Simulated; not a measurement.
# GaNH2 + H2: a complex and its separated parts

Aim: how far the complex at one end of a reaction step lies below its separated, relaxed parts, level by level.

Computed with an electronic-structure code, Gaussian basis. Level: PBE0-D4/def2-TZVP structures, single points in def2-TZVPP, no counterpoise correction.

Levels: SPW92, PBE-D4, BLYP-D4, r2SCAN-D4, B97M-V, PBE0-D4, B3LYP-D4, r2SCAN0-D4, BHLYP-D4, CAM-B3LYP-D4, wB97X-V, wB97M-V, B2PLYP, PBE-QIDH, RPA on PBE, Hartree-Fock, MP2, CCSD, CCSD(T).

Cores are frozen in the correlated methods. Filled d shells of the heavier atoms are correlated. B3LYP uses VWN-RPA correlation. B2PLYP carries no dispersion term here.

56 further runs of the same task are left out: 56 set aside as unsound or not needed.

## Step 1: The starting structure

The complex: 6 atoms, charge 0, spin multiplicity 1.

Atoms are counted from 1 here; the program's logs count them from 0.

Bond lengths: Ga1–N3 1.696 Å, Ga1–H5 1.530 Å, H2–H4 0.749 Å, N3–H6 1.015 Å. Angles: N3–Ga1–H5 166.3°, Ga1–N3–H6 120.2°.

As a file:

```mol
GaH4N
  3D, bonds by distance, orders not assigned

  6  4  0  0  0  0  0  0  0  0999 V2000
   -0.9147   -0.5656   -0.1094 Ga  0  0
    2.0101   -0.2613    0.9556 H   0  0
   -0.6252    0.9872   -0.7282 N   0  0
    1.7120    0.3037    0.5636 H   0  0
   -0.8356   -1.9327    0.5731 H   0  0
   -1.3466    1.4687   -1.2548 H   0  0
  1  3  8  0
  1  5  8  0
  2  4  8  0
  3  6  8  0
M  END
```

Its parts: GaNH2 holds atoms 1, 3, 5, 6; H2 holds atoms 2, 4. Each part counts its atoms afresh in its own runs.

## Step 2: Relaxing GaNH2 alone

relax-a/in.yaml reads:

```yaml
crystal:
  periodic: [false, false, false]
  atoms:
    - {symbol: Ga, position_ang: [-0.914674, -0.565650, -0.109380]}
    - {symbol: N, position_ang: [-0.625229, 0.987198, -0.728174]}
    - {symbol: H, position_ang: [-0.835566, -1.932698, 0.573140]}
    - {symbol: H, position_ang: [-1.346571, 1.468685, -1.254798]}
basis:
  gaussian: {orbitals: def2-TZVP}
hamiltonian: {xc: pbe0, dispersion: d4}
relax: {f_tol: 0.005, max_steps: 200}
```

Started as:

```sh
> dft run in.yaml --threads 2 --pin off --events-out ev --progress --plain --max-ram 4352MiB
```

After this run come: Relaxing H2 alone; SPW92/def2-TZVPP; PBE-D4/def2-TZVPP; BLYP-D4/def2-TZVPP; r2SCAN-D4/def2-TZVPP; B97M-V/def2-TZVPP; PBE0-D4/def2-TZVPP; B3LYP-D4/def2-TZVPP; r2SCAN0-D4/def2-TZVPP; BHLYP-D4/def2-TZVPP; CAM-B3LYP-D4/def2-TZVPP; wB97X-V/def2-TZVPP; wB97M-V/def2-TZVPP; B2PLYP/def2-TZVPP; PBE-QIDH/def2-TZVPP; RPA on PBE/def2-TZVPP; CCSD(T)/def2-TZVPP; Vibrations of GaNH2; Vibrations of H2.

**Question.** What will these runs give? Wanted: complex less parts, CCSD(T)/def2-TZVPP; with zero-point energy; largest T1 diagnostic.

The runs gave:

| quantity | value |
| --- | --- |
| complex less parts, CCSD(T)/def2-TZVPP | -0.79 kcal/mol |
| with zero-point energy | +0.73 kcal/mol |
| largest T1 diagnostic | 0.025 |

**Reading.** At CCSD(T) the complex lies 0.79 kcal/mol below its parts. Among the functionals BLYP-D4 lands nearest to CCSD(T) (-0.06 kcal/mol) and SPW92 farthest (-1.63 kcal/mol). By rung, the mean size of the error is: LDA 1.63, GGA 0.32, meta-GGA 0.35, hybrid 0.43, range-separated hybrid 0.35, double hybrid 0.26 kcal/mol. PBE-D4 gives a relative energy 0.58 kcal/mol too low, an error of 74 % of the reference. No counterpoise was applied, and triple zeta lacks some correlation, so the CCSD(T) reference has a basis error of its own, and close matches with it are partly luck. The restricted Hartree–Fock reference is unstable towards an unrestricted one at one or more of these structures.

Timing: 122 of the runs behind this (inputs of 2 to 6 atoms) took 0.1 to 23 s of wall time each (median 0.93 s), on 2 threads of Intel Xeon 6975P-C. Among them: PBE-D4/def2-TZVPP (5 runs, 2 to 6 atoms), 0.1 to 0.7 s each; BHLYP-D4/def2-TZVPP (5 runs, 2 to 6 atoms), 0.1 to 0.85 s each; r2SCAN-D4/def2-TZVPP (5 runs, 2 to 6 atoms), 0.2 to 1.4 s each; PBE0-D4/def2-TZVP relaxation (2 runs, 2 to 4 atoms), 0.15 to 3.7 s each; wB97M-V/def2-TZVPP (5 runs, 2 to 6 atoms), 0.15 to 2.8 s each; PBE0-D4/def2-TZVP vibrational analysis (5 runs, 2 to 6 atoms), 0.15 to 23 s each. This isn't a like-for-like benchmark. The hosts were shared, and the program was a development build.
